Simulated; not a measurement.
# AlGaH (doublet): inputs that go wrong at a displaced geometry (v2)

3 inputs are run for AlGaH (doublet) as typed; the log has to tell whether the result can be used and what must change.

Computed with an electronic-structure code, Gaussian basis. Level: the settings change from run to run.

20 further runs of the same task are left out: 1 for a known fault of the program, 10 that didn't finish, 9 set aside as unsound or not needed. Runs told in other sessions of the task aren't counted.

## Step 1: What is computed

The geometry is a PBE0/def2-TZVP stationary point (not a proven minimum) with its atoms shifted at random (size 0.100 Å). No spin-orbit coupling is included. The filled d shell of Ga may be among the frozen orbitals whatever the setting's name suggests.

3 atoms, charge 0, spin multiplicity 2.

Atoms are counted from 1 here; the program's logs count them from 0.

Bond lengths: Al1–Ga2 2.664 Å, Al1–H3 1.628 Å. Angles: Ga2–Al1–H3 173.3°.

## Step 2: Try 1

in.yaml reads:

```yaml
crystal:
  periodic: [false, false, false]
  atoms:
    - {symbol: Al, position_ang: [0.084376, 0.005225, 0.344564]}
    - {symbol: Ga, position_ang: [-0.080498, 0.013599, -2.314342]}
    - {symbol: H, position_ang: [-0.003878, -0.018825, 1.969778]}
basis:
  gaussian: {orbitals: cc-pVDZ}
magnetization: {spin_polarized: false, initial_magnetization: 1}
hamiltonian: {xc: pbe}
correlation: {active_space: {window: {electrons: 3, orbitals: 3}}}
scf: {lower_state_search: light}
```

Command:

```bash
$ dft run in.yaml --threads 1 --pin off --events-out ev --progress --plain --max-ram 2393MiB
```

The log of the run:

```text
Error: invalid value for `correlation.active_space`: it starts from restricted Hartree–Fock orbitals; set hamiltonian.xc: hf without magnetization.spin_polarized
```

Wall time 0.03 s (1 thread of Intel Xeon 6975P-C, shared host).

**Diagnosis.** The run was refused. An active space is asked on a functional's orbitals. To mend it, start from Hartree-Fock.

## Step 3: Try 2

in.yaml reads:

```yaml
crystal:
  periodic: [false, false, false]
  atoms:
    - {symbol: Al, position_ang: [0.084376, 0.005225, 0.344564]}
    - {symbol: Ga, position_ang: [-0.080498, 0.013599, -2.314342]}
    - {symbol: H, position_ang: [-0.003878, -0.018825, 1.969778]}
basis:
  gaussian: {orbitals: STO-3G}
magnetization: {spin_polarized: false, initial_magnetization: 1}
hamiltonian: {xc: {name: r2SCAN}}
correlation: {method: fic_mrcisd_q, electrons: outside_noble_gas, diis_vectors: 2}
```

Same command.

The log of the run:

```text
Error: "diis_vectors" apply only to coupled cluster; leave them out
```

It took 0.03 s on 1 thread of Intel Xeon 6975P-C, shared host.

**Diagnosis.** The run was refused. It says: «"diis_vectors" apply only to coupled cluster».

## Step 4: Try 3

in.yaml reads:

```yaml
crystal:
  periodic: [false, false, false]
  atoms:
    - {symbol: Al, position_ang: [0.084376, 0.005225, 0.344564]}
    - {symbol: Ga, position_ang: [-0.080498, 0.013599, -2.314342]}
    - {symbol: H, position_ang: [-0.003878, -0.018825, 1.969778]}
basis:
  gaussian: {orbitals: STO-3G}
correlation: {method: fic_mrcisd_q, electrons: outside_noble_gas, active_space: {window: {electrons: 3, orbitals: 3}}}
scf: {lower_state_search: full}
magnetization: {spin_polarized: true, initial_magnetization: 1}
```

Same command.

The log of the run:

```text
Error: invalid value for `correlation.active_space`: it starts from restricted Hartree–Fock orbitals; set hamiltonian.xc: hf without magnetization.spin_polarized
```

Run time: 0.03 s. Hardware: 1 thread of Intel Xeon 6975P-C, shared host.

Diagnosis: The run was refused. An active space is asked on unrestricted orbitals. Fix: drop spin_polarized: true.

## Step 5: Summary

| try | level | ended | cause | time |
| --- | --- | --- | --- | --- |
| 1 | CASSCF(3,3)/cc-pVDZ | refused | an active space is asked on a functional's orbitals | 0.03 s |
| 2 | 'fic_mrcisd_q'/STO-3G | refused | "diis_vectors" apply only to coupled cluster | 0.03 s |
| 3 | MRCISD+Q(3,3)/STO-3G | refused | an active space is asked on unrestricted orbitals | 0.03 s |

3 refused.
